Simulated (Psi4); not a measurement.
**CdH2 (SMILES [H][Cd][H]) at 3 levels**

Wanted: a comparison of 3 runs (MP2/def2-TZVPP, SCS-MP2/def2-TZVPPD, SCS(N)-MP2/def2-SVP) of CdH2. 

Program for the calculation: Psi4 1.11.

3 further runs of the same task are left out: 2 that didn't finish, 1 set aside as unsound or not needed.

### Step 1. Starting point

CdH2 has 3 atoms, charge 0, and is taken as a singlet. As SMILES, `[H][Cd][H]`. Geometry: a GFN2-xTB relaxation, a rough one for these elements and not checked as a minimum.

Bond lengths: Cd1–H2 1.657 Å, Cd1–H3 1.658 Å. Angles: H2–Cd1–H3 180.0°.

### Step 2. The energy at MP2/def2-TZVPP (density fitting, core potential, density fitting for correlation) (run 1)

job.json

```json
{
 "schema_name": "qcschema_input",
 "schema_version": 1,
 "molecule": {
  "schema_name": "qcschema_molecule",
  "schema_version": 2,
  "symbols": ["Cd", "H", "H"],
  "geometry": [0.00049133, 0.00028346, 0.00096376, -0.03297572, -0.0406858, 3.13157854, 0.03248439, 0.04040234, -3.13254231],
  "molecular_charge": 0,
  "molecular_multiplicity": 1,
  "fix_symmetry": "c1"
 },
 "driver": "energy",
 "model": {
  "method": "mp2",
  "basis": "def2-TZVPP"
 },
 "keywords": {
  "num_frozen_docc": 0,
  "mp2_type": "df"
 }
}
```

Launch:

```sh
$ psi4 --qcschema job.json -n 1 --memory 1600MB
```

stdout:

```text
[...]
    !!!  WARNING: ECP capability is in beta. Please check occupations closely.  !!!
[...]
  Running in c1 symmetry.
[...]
  Nuclear repulsion =   12.928998117324204
[...]
  Multiplicity = 1
[...]
  Nalpha       = 11
  Nbeta        = 11
[...]
    Number of basis functions: 84
[...]
   @DF-RHF iter   1:  -167.97083972480453   -8.44096e-01   1.95194e-03 DIIS/ADIIS
[...]
   @DF-RHF iter  10:  -167.98847425400001   -5.40012e-13   1.35400e-09 DIIS
[...]
    Orbital Energies [Eh]
    ---------------------
    Doubly Occupied:
       1A     -4.836934     2A     -3.203874     3A     -3.203874
       4A     -3.200467     5A     -0.771397     6A     -0.755409
       7A     -0.755409     8A     -0.749021     9A     -0.749021
      10A     -0.438308    11A     -0.388365
[...]
  @DF-RHF Final Energy:  -167.98847425400001
   => Energetics <=
    Nuclear Repulsion Energy =             12.9289981173242037
    One-Electron Energy =                -323.7307929625097813
    Two-Electron Energy =                 142.8133205911855441
    Total Energy =                       -167.9884742540000104
[...]
 Multipole Moments:
 ------------------------------------------------------------------------------------
     Multipole            Electronic (a.u.)      Nuclear  (a.u.)        Total (a.u.)
 ------------------------------------------------------------------------------------
 L = 1.  Multiply by 2.5417464519 to convert [e a0] to [Debye]
 Dipole X            :         -0.0020073            0.0013761           -0.0006312
 Dipole Y            :          0.0037307           -0.0023383            0.0013924
 Dipole Z            :         -0.0000000           -0.0000000           -0.0000000
 Magnitude           :                                                    0.0015288
[...]
```

The result, in JSON:

```text
{
 "driver": "energy",
 "model": {
  "method": "mp2",
  "basis": "def2-TZVPP"
 },
 "success": true,
 "return_result": -168.72846853925992,
 "properties": {
  "calcinfo_nbasis": 84,
  "calcinfo_nmo": 84,
  "calcinfo_nalpha": 11,
  "calcinfo_nbeta": 11,
  "calcinfo_natom": 3,
  "nuclear_repulsion_energy": 12.928998117324204,
  "return_energy": -168.72846853925992,
  "scf_one_electron_energy": -323.7307929625098,
  "scf_two_electron_energy": 142.81332059118554,
  "scf_dipole_moment": [-0.0006311919182360685, 0.0013923937413405918, -1.6766633023426638e-10],
  "scf_total_energy": -167.988474254,
  "scf_iterations": 10,
  "mp2_same_spin_correlation_energy": -0.2358354726594941,
  "mp2_opposite_spin_correlation_energy": -0.5041588126004223,
  "mp2_singles_energy": -3.965832262591614e-28,
  "mp2_doubles_energy": -0.7399942852599164,
  "mp2_correlation_energy": -0.7399942852599164,
  "mp2_total_energy": -168.72846853925992
 }
}
```

It took 2 s on 1 thread of Intel Xeon 6975P-C (Granite Rapids), shared host; peak memory 0.22 GiB.

### Step 3. The energy at SCS-MP2/def2-TZVPPD (fitted SCF, core potential) (run 2)

cdh2.xyz

```xyz
3
CdH2
Cd     0.000260     0.000150     0.000510
H     -0.017450    -0.021530     1.657160
H      0.017190     0.021380    -1.657670
```

cdh2_ase.py

```python
import numpy as np
from ase.calculators.psi4 import Psi4
from ase.io import read

a = read('cdh2.xyz')
calc = Psi4(atoms=a, method='scs-mp2', basis='def2-TZVPPD', memory='1600MB', num_threads=1, charge=0, multiplicity=1, label='psi4-calc', reference='rhf')
calc.psi4.set_options({'scf_type': 'df', 'num_frozen_docc': 0, 'mp2_type': 'conv'})
a.calc = calc

print(f'energy: {a.get_potential_energy():.6f} eV')
```

Launch:

```sh
$ python cdh2_ase.py
```

psi4-calc.dat:

```text
[...]
    !!!  WARNING: ECP capability is in beta. Please check occupations closely.  !!!
[...]
  Running in c1 symmetry.
[...]
  Nuclear repulsion =   12.928998111972909
[...]
  Multiplicity = 1
[...]
  Nalpha       = 11
  Nbeta        = 11
[...]
    Number of basis functions: 90
[...]
   @DF-RHF iter   1:  -167.96924210728136   -8.44570e-01   1.89030e-03 DIIS/ADIIS
[...]
   @DF-RHF iter  10:  -167.98853659867004   -3.97904e-13   1.19171e-09 DIIS
[...]
    Orbital Energies [Eh]
    ---------------------
    Doubly Occupied:
       1A     -4.837209     2A     -3.204127     3A     -3.204127
       4A     -3.200727     5A     -0.771643     6A     -0.755643
       7A     -0.755643     8A     -0.749177     9A     -0.749177
      10A     -0.438445    11A     -0.388485
[...]
  @DF-RHF Final Energy:  -167.98853659867004
   => Energetics <=
    Nuclear Repulsion Energy =             12.9289981119729092
    One-Electron Energy =                -323.7262662673459204
    Two-Electron Energy =                 142.8087315567029520
    Total Energy =                       -167.9885365986700378
[...]
 Multipole Moments:
 ------------------------------------------------------------------------------------
     Multipole            Electronic (a.u.)      Nuclear  (a.u.)        Total (a.u.)
 ------------------------------------------------------------------------------------
 L = 1.  Multiply by 2.5417464519 to convert [e a0] to [Debye]
 Dipole X            :          0.0017326           -0.0011921            0.0005406
 Dipole Y            :          0.0009974           -0.0006877            0.0003097
 Dipole Z            :          0.0037205           -0.0023383            0.0013822
 Magnitude           :                                                    0.0015162
[...]
	SCS-MP2 Total Energy (a.u.)        :  -168.67376027443663
	SOS-MP2 Total Energy (a.u.)        :  -168.59505471500000
	SCSN-MP2 Total Energy (a.u.)       :  -168.40410195249538
[...]
	SOS-PI-MP2 Total Energy (a.u.)     :  -168.69614106772167
[...]
	MP2 Total Energy (a.u.)            :  -168.73008504058819
[...]
```

Standard output:

```text
energy: -4589.846803 eV
```

Wall time 3.3 s (1 thread of Intel Xeon 6975P-C (Granite Rapids), shared host); peak memory 0.49 GiB.

### Step 4. Energy and gradient at SCS(N)-MP2/def2-SVP (density fitting, core potential) (run 3)

cdh2.xyz is that of step 3.

calc.py

```python
import psi4

psi4.set_memory('1600 MB')
psi4.set_num_threads(1)
psi4.core.set_output_file('cdh2.out', False)

with open('cdh2.xyz') as f:
    atoms = ''.join(f.readlines()[2:])
molecule = psi4.geometry('0 1\n' + atoms + '')

psi4.set_options({
    'basis': 'def2-SVP',
    'scf_type': 'df',
    'num_frozen_docc': 0,
})

E, wfn = psi4.gradient('scs(n)-mp2', molecule=molecule, return_wfn=True)
print('gradient / Eh bohr^-1')
print(E.np.round(6))
print(f'energy = {wfn.energy():.10f} Eh')
```

Launch:

```sh
$ python calc.py
```

cdh2.out:

```text
[...]
    !!!  WARNING: ECP capability is in beta. Please check occupations closely.  !!!
[...]
  Running in cs symmetry.
[...]
  Nuclear repulsion =   12.928998111972909
[...]
  Multiplicity = 1
[...]
  Nalpha       = 11
  Nbeta        = 11
[...]
    Number of basis functions: 41
[...]
   @DF-RHF iter   1:  -167.93129052495976   -9.17548e-01   3.74046e-03 ADIIS/DIIS
[...]
	SCS-MP2 Total Energy (a.u.)        :  -168.30379437231875
	SOS-MP2 Total Energy (a.u.)        :  -168.28609977852628
[...]
   @DF-RHF iter  12:  -167.94814468498598   -5.68434e-14   9.23048e-11 DIIS
[...]
    Orbital Energies [Eh]
    ---------------------
    Doubly Occupied:
       1Ap    -4.839048     1App   -3.201003     2Ap    -3.201003
       3Ap    -3.196871     4Ap    -0.772808     5Ap    -0.757522
       2App   -0.757522     6Ap    -0.750699     3App   -0.750699
       7Ap    -0.438646     8Ap    -0.387256
[...]
  @DF-RHF Final Energy:  -167.94814468498598
   => Energetics <=
    Nuclear Repulsion Energy =             12.9144786929886450
    One-Electron Energy =                -323.6190927140982581
    Two-Electron Energy =                 142.7564693361236152
    Total Energy =                       -167.9481446849859765
[...]
 Multipole Moments:
 ------------------------------------------------------------------------------------
     Multipole            Electronic (a.u.)      Nuclear  (a.u.)        Total (a.u.)
 ------------------------------------------------------------------------------------
 L = 1.  Multiply by 2.5417464519 to convert [e a0] to [Debye]
 Dipole X            :         -0.0020424            0.0013761           -0.0006662
 Dipole Y            :          0.0037476           -0.0023383            0.0014093
 Dipole Z            :          0.0000000            0.0000000            0.0000000
 Magnitude           :                                                    0.0015588
[...]
	SOS-MP2 Total Energy (a.u.)        :  -168.26012303037228
	SCSN-MP2 Total Energy (a.u.)       :  -168.17879863239878
[...]
	SOS-PI-MP2 Total Energy (a.u.)     :  -168.31211942126998
[...]
	MP2 Total Energy (a.u.)            :  -168.33918001868639
[...]
```

Standard output:

```text
gradient / Eh bohr^-1
[[-1.900e-05  3.850e-04  0.000e+00]
 [-3.900e-05 -3.338e-03  0.000e+00]
 [ 5.900e-05  2.953e-03  0.000e+00]]
energy = -168.1787782101 Eh
```

It took 5.7 s on 1 thread of Intel Xeon 6975P-C (Granite Rapids), shared host; peak memory 0.22 GiB.

### Step 5. All runs side by side

```tsv
run	level	fitting correlation	mp2 type	energy (Eh)	HOMO energy (eV)	LUMO energy (eV)	HOMO–LUMO gap (eV)	wall time
1	MP2/def2-TZVPP (density fitting, core potential, density fitting for correlation)	density fitting	df	-168.728469	-10.57	1.50	12.07	2 s
2	SCS-MP2/def2-TZVPPD (fitted SCF, core potential)	none	conv	-168.673760	-10.57	1.48	12.05	3.3 s
3	SCS(N)-MP2/def2-SVP (density fitting, core potential)	none	–	-168.178778	–	–	–	5.7 s
```

### Step 6. Outcome

| quantity | value |
| --- | --- |
| run 3: total energy | -168.17878 Eh |
| run 3: correlation energy | -230.7 mEh |
| run 3: largest force on an atom | 0.172 eV/Å |

All runs together took 11 s, the longest 5.7 s.
